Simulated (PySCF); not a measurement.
# IF (SMILES FI), run twice

Wanted: energy and one-electron properties of IF, B3LYP-D3(op)/6-311G** (SS(V)PE acetonitrile).

The calculation is run with PySCF 2.14.0.

### Step 1. The structure to begin with

IF has 2 atoms, charge 0, and is taken as a singlet. As SMILES, `FI`. The bond length is the measured one.

Bond lengths: F1–I2 1.910 Å.

### Step 2. Try one

File start.xyz:

```xyz
2

F      0.000000     0.000000     0.000000
I      0.000000     0.000000     1.909759
```

File run.py:

```python
import numpy
from pyscf import gto, scf, dft, lo, solvent

mol = gto.M(
    atom='start.xyz',
    spin=0,
    verbose=3,
    symmetry=True,
    max_memory=1860,
    basis='6-311g**',
)

myscf = dft.RKS(mol, xc='b3lyp')
myscf = myscf.PCM()
myscf.with_solvent.method = 'SS(V)PE'
myscf.with_solvent.eps = 35.688
myscf.max_cycle = 6
myscf.disp = 'd3op'
myscf.kernel()

e_tot = myscf.e_tot
print('E = %.10f Eh' % e_tot)
dip = myscf.dip_moment()
pop, q = myscf.mulliken_pop()
quad = myscf.quad_moment()
occ = myscf.mo_coeff[:, myscf.mo_occ > 0]
iaos = lo.vec_lowdin(lo.iao.iao(mol, occ), myscf.get_ovlp())
c = iaos.T @ myscf.get_ovlp() @ occ
pop_iao, q_iao = scf.hf.mulliken_pop(lo.iao.reference_mol(mol), (c * myscf.mo_occ[myscf.mo_occ > 0]) @ c.T, numpy.eye(c.shape[0]), verbose=0)
print('IAO charges', numpy.round(q_iao, 4))
```

Started as:

```
$ OMP_NUM_THREADS=1 python run.py
```

Standard output:

```text
WARN: PCM is an experimental feature. It is still in testing.
Features and APIs may be changed in the future.

SCF not converged.
SCF energy = -7019.35773213717
E = -7019.3577321372 Eh
Dipole moment(X, Y, Z, Debye):  0.00000,  0.00000,  2.52931
 ** Mulliken pop  **
pop of  0 F 1s            1.07733
pop of  0 F 2s            0.91749
pop of  0 F 3s            1.08864
pop of  0 F 4s            0.90316
pop of  0 F 2px           0.43571
pop of  0 F 2py           0.43571
pop of  0 F 2pz           0.31104
pop of  0 F 3px           0.82181
pop of  0 F 3py           0.82181
pop of  0 F 3pz           0.63169
pop of  0 F 4px           0.71152
pop of  0 F 4py           0.71152
pop of  0 F 4pz           0.56085
pop of  0 F 3dxy         -0.00000
pop of  0 F 3dyz          0.00057
pop of  0 F 3dz^2         0.00157
pop of  0 F 3dxz          0.00057
pop of  0 F 3dx2-y2      -0.00000
pop of  1 I 1s            0.94030
pop of  1 I 2s            0.99971
pop of  1 I 3s            1.03847
pop of  1 I 4s            0.93298
pop of  1 I 5s            0.92492
pop of  1 I 6s            1.08592
pop of  1 I 7s            0.98755
pop of  1 I 8s            1.06543
pop of  1 I 9s            1.44746
pop of  1 I 10s           0.54359
pop of  1 I 2px           1.67481
pop of  1 I 2py           1.67481
pop of  1 I 2pz           1.67331
pop of  1 I 3px           0.40130
pop of  1 I 3py           0.40130
pop of  1 I 3pz           0.40160
pop of  1 I 4px           1.11371
pop of  1 I 4py           1.11371
pop of  1 I 4pz           1.10519
pop of  1 I 5px           0.78867
pop of  1 I 5py           0.78867
pop of  1 I 5pz           0.79450
pop of  1 I 6px           1.01549
pop of  1 I 6py           1.01549
pop of  1 I 6pz           0.96630
pop of  1 I 7px           0.96953
pop of  1 I 7py           0.96953
pop of  1 I 7pz           1.00378
pop of  1 I 8px           0.44766
pop of  1 I 8py           0.44766
pop of  1 I 8pz           0.21642
pop of  1 I 9px           1.07391
pop of  1 I 9py           1.07391
pop of  1 I 9pz           0.32941
pop of  1 I 10px          0.51825
pop of  1 I 10py          0.51825
pop of  1 I 10pz          0.02344
pop of  1 I 3dxy          1.24499
pop of  1 I 3dyz          1.24467
pop of  1 I 3dz^2         1.24483
pop of  1 I 3dxz          1.24467
pop of  1 I 3dx2-y2       1.24499
pop of  1 I 4dxy          0.76932
pop of  1 I 4dyz          0.76944
pop of  1 I 4dz^2         0.76933
pop of  1 I 4dxz          0.76944
pop of  1 I 4dx2-y2       0.76932
pop of  1 I 5dxy          0.97558
pop of  1 I 5dyz          0.97400
pop of  1 I 5dz^2         0.97551
pop of  1 I 5dxz          0.97400
pop of  1 I 5dx2-y2       0.97558
pop of  1 I 6dxy          0.96545
pop of  1 I 6dyz          0.96801
pop of  1 I 6dz^2         0.96828
pop of  1 I 6dxz          0.96801
pop of  1 I 6dx2-y2       0.96545
pop of  1 I 7dxy          0.04466
pop of  1 I 7dyz          0.07094
pop of  1 I 7dz^2         0.06998
pop of  1 I 7dxz          0.07094
pop of  1 I 7dx2-y2       0.04466
 ** Mulliken atomic charges  **
charge of    0F =     -0.43098
charge of    1I =      0.43098
Traceless quadrupole moment (Debye*A):

IAO charges [-1. 27.]
```

Run time: 2.4 s. Hardware: 1 thread of Intel Xeon 6975P-C (Granite Rapids), shared host; peak memory 0.29 GiB.

### Step 3. Diagnosis

No converged result was reached.

The log says `SCF not converged.`. The fault: the iteration cap is too low for convergence. 

### Step 4. Second attempt

File mol.xyz:

```xyz
2

F      0.000000     0.000000     0.000000
I      0.000000     0.000000     1.909759
```

File calc.py:

```python
import numpy
from pyscf import gto, scf, dft, lo, solvent

mol = gto.M(
    atom='mol.xyz',
    symmetry=True,
    basis='6-311g**',
    max_memory=1860,
    verbose=3,
)

calc0 = dft.RKS(mol)
calc0.xc = 'b3lyp'
calc0 = calc0.PCM()
calc0.with_solvent.method = 'SS(V)PE'
calc0.with_solvent.eps = 35.688
calc0.init_guess = '1e'
calc0.disp = 'd3op'
calc0.max_cycle = 68
calc0.kernel()

energy = calc0.e_tot
print(f'total energy: {energy:.8f} hartree')
dip = calc0.dip_moment()
pop, q = calc0.mulliken_pop()
quad = calc0.quad_moment()
occ = calc0.mo_coeff[:, calc0.mo_occ > 0]
iaos = lo.vec_lowdin(lo.iao.iao(mol, occ), calc0.get_ovlp())
c = iaos.T @ calc0.get_ovlp() @ occ
pop_iao, q_iao = scf.hf.mulliken_pop(lo.iao.reference_mol(mol), (c * calc0.mo_occ[calc0.mo_occ > 0]) @ c.T, numpy.eye(c.shape[0]), verbose=0)
print('IAO charges', numpy.round(q_iao, 4))
```

Started as:

```
$ OMP_NUM_THREADS=1 python calc.py
```

Standard output:

```text
WARN: PCM is an experimental feature. It is still in testing.
Features and APIs may be changed in the future.

converged SCF energy = -7019.3577383324
total energy: -7019.35773833 hartree
Dipole moment(X, Y, Z, Debye):  0.00000,  0.00000,  2.55054
 ** Mulliken pop  **
pop of  0 F 1s            1.07733
pop of  0 F 2s            0.91750
pop of  0 F 3s            1.08907
pop of  0 F 4s            0.90262
pop of  0 F 2px           0.43603
pop of  0 F 2py           0.43603
pop of  0 F 2pz           0.31164
pop of  0 F 3px           0.82218
pop of  0 F 3py           0.82218
pop of  0 F 3pz           0.63263
pop of  0 F 4px           0.71089
pop of  0 F 4py           0.71089
pop of  0 F 4pz           0.56090
pop of  0 F 3dxy         -0.00000
pop of  0 F 3dyz          0.00057
pop of  0 F 3dz^2         0.00156
pop of  0 F 3dxz          0.00057
pop of  0 F 3dx2-y2      -0.00000
pop of  1 I 1s            0.94030
pop of  1 I 2s            0.99971
pop of  1 I 3s            1.03847
pop of  1 I 4s            0.93298
pop of  1 I 5s            0.92494
pop of  1 I 6s            1.08591
pop of  1 I 7s            0.98779
pop of  1 I 8s            1.06525
pop of  1 I 9s            1.44776
pop of  1 I 10s           0.54329
pop of  1 I 2px           1.67481
pop of  1 I 2py           1.67481
pop of  1 I 2pz           1.67331
pop of  1 I 3px           0.40130
pop of  1 I 3py           0.40130
pop of  1 I 3pz           0.40160
pop of  1 I 4px           1.11373
pop of  1 I 4py           1.11373
pop of  1 I 4pz           1.10520
pop of  1 I 5px           0.78866
pop of  1 I 5py           0.78866
pop of  1 I 5pz           0.79450
pop of  1 I 6px           1.01567
pop of  1 I 6py           1.01567
pop of  1 I 6pz           0.96638
pop of  1 I 7px           0.96940
pop of  1 I 7py           0.96940
pop of  1 I 7pz           1.00374
pop of  1 I 8px           0.44788
pop of  1 I 8py           0.44788
pop of  1 I 8pz           0.21600
pop of  1 I 9px           1.07408
pop of  1 I 9py           1.07408
pop of  1 I 9pz           0.32834
pop of  1 I 10px          0.51780
pop of  1 I 10py          0.51780
pop of  1 I 10pz          0.02325
pop of  1 I 3dxy          1.24502
pop of  1 I 3dyz          1.24470
pop of  1 I 3dz^2         1.24486
pop of  1 I 3dxz          1.24470
pop of  1 I 3dx2-y2       1.24502
pop of  1 I 4dxy          0.76932
pop of  1 I 4dyz          0.76944
pop of  1 I 4dz^2         0.76932
pop of  1 I 4dxz          0.76944
pop of  1 I 4dx2-y2       0.76932
pop of  1 I 5dxy          0.97580
pop of  1 I 5dyz          0.97421
pop of  1 I 5dz^2         0.97574
pop of  1 I 5dxz          0.97421
pop of  1 I 5dx2-y2       0.97580
pop of  1 I 6dxy          0.96527
pop of  1 I 6dyz          0.96784
pop of  1 I 6dz^2         0.96811
pop of  1 I 6dxz          0.96784
pop of  1 I 6dx2-y2       0.96527
pop of  1 I 7dxy          0.04459
pop of  1 I 7dyz          0.07079
pop of  1 I 7dz^2         0.07002
pop of  1 I 7dxz          0.07079
pop of  1 I 7dx2-y2       0.04459
 ** Mulliken atomic charges  **
charge of    0F =     -0.43262
charge of    1I =      0.43262
Traceless quadrupole moment (Debye*A):

IAO charges [-1. 27.]
```

Run time: 5.4 s. Hardware: 1 thread of Intel Xeon 6975P-C (Granite Rapids), shared host; peak memory 0.29 GiB.

Atomic charges (e):

```
atom  Mulliken
  F1    -0.433
  I2    +0.433
```

### Step 5. What came out

Level: B3LYP-D3(op)/6-311G** (SS(V)PE acetonitrile).

| quantity | value |
| --- | --- |
| total energy | -7019.35774 Eh |
| dipole moment | 2.55 D |
| HOMO energy | -7.62 eV |
| LUMO energy | -3.47 eV |
| HOMO–LUMO gap | 4.15 eV |
| dispersion energy | -0.49 kJ/mol |
| solvent term in the energy | -12.9 kJ/mol |

What this shows: Relativity is left out although the molecule holds a heavy atom.
